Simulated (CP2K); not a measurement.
# C6H6O (vinylfuran) at HF/6-31G(d) (spherical functions)

Aim: the energy change on altering one bond length of C6H6O (vinylfuran) at HF/6-31G* (spherical functions), from 2 runs. 

The calculation is run with CP2K 2026.2.

## (1) The structure to begin with

The species is C6H6O (13 atoms), meant as a singlet with charge 0. As SMILES, `C=Cc1ccco1`. The shape is that of a PBE0-D4/def2-TZVP optimisation. This is one conformer, not always the lowest.

Bond lengths: C1–C2 1.332 Å, C2–C3 1.437 Å, C3–C4 1.364 Å, C4–C5 1.422 Å, C5–C6 1.354 Å, C3–O7 1.358 Å, C6–O7 1.349 Å, C1–H8 1.083 Å, C1–H9 1.082 Å, C2–H10 1.086 Å, C4–H11 1.078 Å, C5–H12 1.078 Å, C6–H13 1.077 Å. Some angles: C1–C2–C3 125.7°, C2–C3–C4 131.7°, C2–C3–O7 118.9°, C4–C3–O7 109.4°, C3–C4–C5 106.6°, C4–C5–C6 105.8°, C5–C6–O7 110.7°, C3–O7–C6 107.4°, C1–C2–H10 120.0°, C3–C2–H10 114.3°.

## (2) The energy at HF/6-31G(d) (spherical functions)

Contents of molecule.xyz:

```xyz
13

C      1.598400     0.733400     1.772100
C      1.254100    -0.233100     0.921900
C      0.143000    -0.191300     0.011000
C     -0.316800    -1.095400    -0.901000
C     -1.454700    -0.508100    -1.518200
C     -1.603500     0.706800    -0.938200
O     -0.645400     0.913600    -0.011500
H      1.036900     1.657700     1.835900
H      2.453300     0.619900     2.426000
H      1.834100    -1.149900     0.878500
H      0.113200    -2.064000    -1.101100
H     -2.078900    -0.930600    -2.289000
H     -2.313300     1.506300    -1.071600
```

Contents of calc.inp:

```
&FORCE_EVAL
  METHOD Quickstep
  &DFT
    BASIS_SET_FILE_NAME ./6_31gs.basis
    POTENTIAL_FILE_NAME POTENTIAL
    &QS
      METHOD GAPW
      EPS_DEFAULT 1.0E-10
    &END QS
    &MGRID
      CUTOFF 280
      REL_CUTOFF 50
      NGRIDS 4
    &END MGRID
    &POISSON
      PERIODIC NONE
      POISSON_SOLVER MULTIPOLE
    &END POISSON
    &SCF
      SCF_GUESS ATOMIC
      EPS_SCF 1.0E-07
      MAX_SCF 80
      ADDED_MOS 3
      &DIAGONALIZATION
        ALGORITHM STANDARD
      &END DIAGONALIZATION
      &MIXING
        METHOD DIRECT_P_MIXING
        ALPHA 0.4
      &END MIXING
    &END SCF
    &XC
      &XC_FUNCTIONAL NONE
      &END XC_FUNCTIONAL
      &HF
        FRACTION 1
        &SCREENING
          EPS_SCHWARZ 1.0E-10
        &END SCREENING
        &MEMORY
          MAX_MEMORY 1050
        &END MEMORY
      &END HF
    &END XC
    &PRINT
      &MOMENTS
        PERIODIC F
        REFERENCE COM
        MAX_MOMENT 1
      &END MOMENTS
      &MO ON
        ENERGIES T
        OCCUPATION_NUMBERS T
        NDIGITS 6
        &EACH
          QS_SCF 0
        &END EACH
        ADD_LAST NUMERIC
      &END MO
      &LOWDIN ON
      &END LOWDIN
      &HIRSHFELD OFF
      &END HIRSHFELD
    &END PRINT
  &END DFT
  &SUBSYS
    &CELL
      ABC 11.8 10.7 11.7
      PERIODIC NONE
    &END CELL
    &TOPOLOGY
      COORD_FILE_NAME molecule.xyz
      COORD_FILE_FORMAT XYZ
      &CENTER_COORDINATES
      &END CENTER_COORDINATES
    &END TOPOLOGY
    &KIND C
      BASIS_SET 6-31Gs
      POTENTIAL ALL
      LEBEDEV_GRID 194
      RADIAL_GRID 100
    &END KIND
    &KIND O
      BASIS_SET 6-31Gs
      POTENTIAL ALL
      LEBEDEV_GRID 194
      RADIAL_GRID 100
    &END KIND
    &KIND H
      BASIS_SET 6-31Gs
      POTENTIAL ALL
      LEBEDEV_GRID 194
      RADIAL_GRID 100
    &END KIND
  &END SUBSYS
&END FORCE_EVAL

&GLOBAL
  PROJECT_NAME calc
  RUN_TYPE ENERGY
  PRINT_LEVEL MEDIUM
&END GLOBAL
```

Command:

```bash
$ OMP_NUM_THREADS=1 cp2k.psmp calc.inp > calc.out
```

The log of the run:

```text
CP2K| version string:                                       CP2K version 2026.2
[...]
 GLOBAL| Method name                                                        CP2K
[...]
 GLOBAL| Run type                                                         ENERGY
[...]
 DFT| Spin restricted Kohn-Sham (RKS) calculation                            RKS
 DFT| Multiplicity                                                             1
[...]
 DFT| Charge                                                                   0
[...]
 QS| Method:                                                                GAPW
[...]
 QS| Density cutoff [a.u.]:                                                140.0
[...]
 QS| Relative density cutoff [a.u.]:                                        25.0
[...]
                             - Atoms:                                         13
[...]
                             - Spherical basis functions:                    110
[...]
 Number of electrons:                                                         50
[...]
     1 P_Mix/Diag. 0.40E+00    5.6     0.50027564      -308.5647043627 -3.09E+02
[...]
    19 DIIS/Diag.  0.14E-06    0.7     0.00000004      -305.5107509654 -5.68E-13
  *** SCF run converged in    19 steps ***
[...]
  Overlap energy of the core charge distribution:               0.00001810750798
  Self energy of the core charge distribution:               -256.04944369539214
  Core Hamiltonian energy:                                    -47.61769003339030
  Hartree energy:                                              95.79011262816809
  Exchange-correlation energy:                                  0.00000000000000
  Hartree-Fock Exchange energy:                               -41.51700473365749
[...]
                     Mulliken Population Analysis
 #  Atom  Element  Kind  Atomic population                           Net charge
       1     C        1          6.406030                             -0.406030
       2     C        1          6.184701                             -0.184701
       3     C        1          5.611205                              0.388795
       4     C        1          6.275042                             -0.275042
       5     C        1          6.282536                             -0.282536
       6     C        1          5.870711                              0.129289
       7     O        2          8.621890                             -0.621890
       8     H        3          0.795196                              0.204804
       9     H        3          0.813257                              0.186743
      10     H        3          0.796175                              0.203825
      11     H        3          0.783417                              0.216583
      12     H        3          0.783541                              0.216459
[...]
  Dipole moment [Debye]
    X= -0.1644361E+00 Y= -0.5836346E+00 Z= -0.4732286E+00  Total=      0.7691644
 ENERGY| Total FORCE_EVAL ( QS ) energy [hartree]           -305.510750965366014
[...]
```

Wall time 19 s (1 thread of Arm Neoverse V1, shared host); peak memory 0.7 GiB.

## (3) The distorted shape

Contents of molecule.inp:

```
&GLOBAL
  PROJECT_NAME molecule
  RUN_TYPE ENERGY
  PRINT_LEVEL MEDIUM
&END

&FORCE_EVAL
  METHOD Quickstep
  &DFT
    BASIS_SET_FILE_NAME ./6_31gs.basis
    POTENTIAL_FILE_NAME POTENTIAL
    # Quickstep
    &QS
      METHOD GAPW
      EPS_DEFAULT 1.0E-10
    &END
    &MGRID
      CUTOFF 280
      REL_CUTOFF 50
      NGRIDS 4
    &END
    # isolated system
    &POISSON
      PERIODIC NONE
      POISSON_SOLVER MULTIPOLE
    &END
    &SCF
      SCF_GUESS ATOMIC
      EPS_SCF 1.0E-07
      MAX_SCF 150
      ADDED_MOS 5
      &DIAGONALIZATION
        ALGORITHM STANDARD
      &END
      &MIXING
        METHOD DIRECT_P_MIXING
        ALPHA 0.4
      &END
    &END
    &XC
      &XC_FUNCTIONAL NONE
      &END
      # exact exchange
      &HF
        FRACTION 1
        &SCREENING
          EPS_SCHWARZ 1.0E-10
        &END
        &MEMORY
          MAX_MEMORY 1050
        &END
      &END
    &END
    &PRINT
      &MOMENTS
        PERIODIC F
        REFERENCE COM
        MAX_MOMENT 1
      &END
      &MO ON
        ENERGIES T
        OCCUPATION_NUMBERS T
        NDIGITS 6
        &EACH
          QS_SCF 0
        &END
        ADD_LAST NUMERIC
      &END
      &LOWDIN ON
      &END
      &HIRSHFELD OFF
      &END
      &MO_MOLDEN ON
        NDIGITS 8
      &END
    &END
  &END
  # structure
  &SUBSYS
    &CELL
      ABC 12.1 11 11.7
      PERIODIC NONE
    &END
    &COORD
      C      7.755845     6.312380     7.553600
      C      7.411545     5.345880     6.703400
      C      6.300445     5.387680     5.792500
      C      5.840645     4.483580     4.880500
      C      4.702745     5.070880     4.263300
      C      4.553945     6.285780     4.843300
      O      5.512045     6.492580     5.770000
      H      7.194345     7.236680     7.617400
      H      8.610745     6.198880     8.207500
      H      7.991545     4.429080     6.660000
      H      6.270645     3.514980     4.680400
      H      4.078545     4.648380     3.492500
      H      3.489255     7.485020     4.643202
    &END
    &KIND C
      BASIS_SET 6-31Gs
      POTENTIAL ALL
      LEBEDEV_GRID 194
      RADIAL_GRID 100
    &END
    &KIND O
      BASIS_SET 6-31Gs
      POTENTIAL ALL
      LEBEDEV_GRID 194
      RADIAL_GRID 100
    &END
    &KIND H
      BASIS_SET 6-31Gs
      POTENTIAL ALL
      LEBEDEV_GRID 194
      RADIAL_GRID 100
    &END
  &END
&END
```

Command:

```bash
$ OMP_NUM_THREADS=1 cp2k.psmp molecule.inp > molecule.out
```

The log of the run:

```text
CP2K| version string:                                       CP2K version 2026.2
[...]
 GLOBAL| Method name                                                        CP2K
[...]
 GLOBAL| Run type                                                         ENERGY
[...]
 DFT| Spin restricted Kohn-Sham (RKS) calculation                            RKS
 DFT| Multiplicity                                                             1
[...]
 DFT| Charge                                                                   0
[...]
 QS| Method:                                                                GAPW
[...]
 QS| Density cutoff [a.u.]:                                                140.0
[...]
 QS| Relative density cutoff [a.u.]:                                        25.0
[...]
                             - Atoms:                                         13
[...]
                             - Spherical basis functions:                    110
[...]
 Number of electrons:                                                         50
[...]
     1 P_Mix/Diag. 0.40E+00    5.5     0.49220382      -308.2735216761 -3.08E+02
[...]
    22 DIIS/Diag.  0.18E-06    0.7     0.00000010      -305.4151468435 -8.53E-13
  *** SCF run converged in    22 steps ***
[...]
  Overlap energy of the core charge distribution:               0.00001689425688
  Self energy of the core charge distribution:               -256.04944369539214
  Core Hamiltonian energy:                                    -47.98833436179549
  Hartree energy:                                              96.13242615099914
  Exchange-correlation energy:                                  0.00000000000000
  Hartree-Fock Exchange energy:                               -41.34989006803399
[...]
                     Mulliken Population Analysis
 #  Atom  Element  Kind  Atomic population                           Net charge
       1     C        1          6.404837                             -0.404837
       2     C        1          6.183358                             -0.183358
       3     C        1          5.611463                              0.388537
       4     C        1          6.274631                             -0.274631
       5     C        1          6.293143                             -0.293143
       6     C        1          5.806189                              0.193811
       7     O        2          8.605663                             -0.605663
       8     H        3          0.793102                              0.206898
       9     H        3          0.811852                              0.188148
      10     H        3          0.794594                              0.205406
      11     H        3          0.779377                              0.220623
      12     H        3          0.781604                              0.218396
[...]
  Dipole moment [Debye]
    X=  0.7531836E-01 Y= -0.7793383E+00 Z= -0.3854733E+00  Total=      0.8727146
 ENERGY| Total FORCE_EVAL ( QS ) energy [hartree]           -305.415146843540697
[...]
```

Wall time 22 s (1 thread of Arm Neoverse V1, shared host); peak memory 0.77 GiB.

## (4) What came out

Level: HF/6-31G* (spherical functions).

| quantity | value |
| --- | --- |
| first shape: total energy | -305.51075 Eh |
| first shape: dipole moment | 0.77 D |
| first shape: HOMO energy | -7.74 eV |
| first shape: LUMO energy | 3.25 eV |
| first shape: HOMO–LUMO gap | 10.99 eV |
| distorted shape: total energy | -305.41515 Eh |
| distorted shape: dipole moment | 0.87 D |
| distorted shape: HOMO energy | -7.84 eV |
| distorted shape: LUMO energy | 3.18 eV |
| distorted shape: HOMO–LUMO gap | 11.03 eV |
| energy change with the C6–H13 bond stretched from 1.077 to 1.616 Å | 2.602 eV |

**Reading.** With the C6–H13 bond stretched from 1.077 to 1.616 Å the energy rises by 2.60 eV (251 kJ/mol). The first shape isn't relaxed at this level, so the change isn't measured from a minimum.
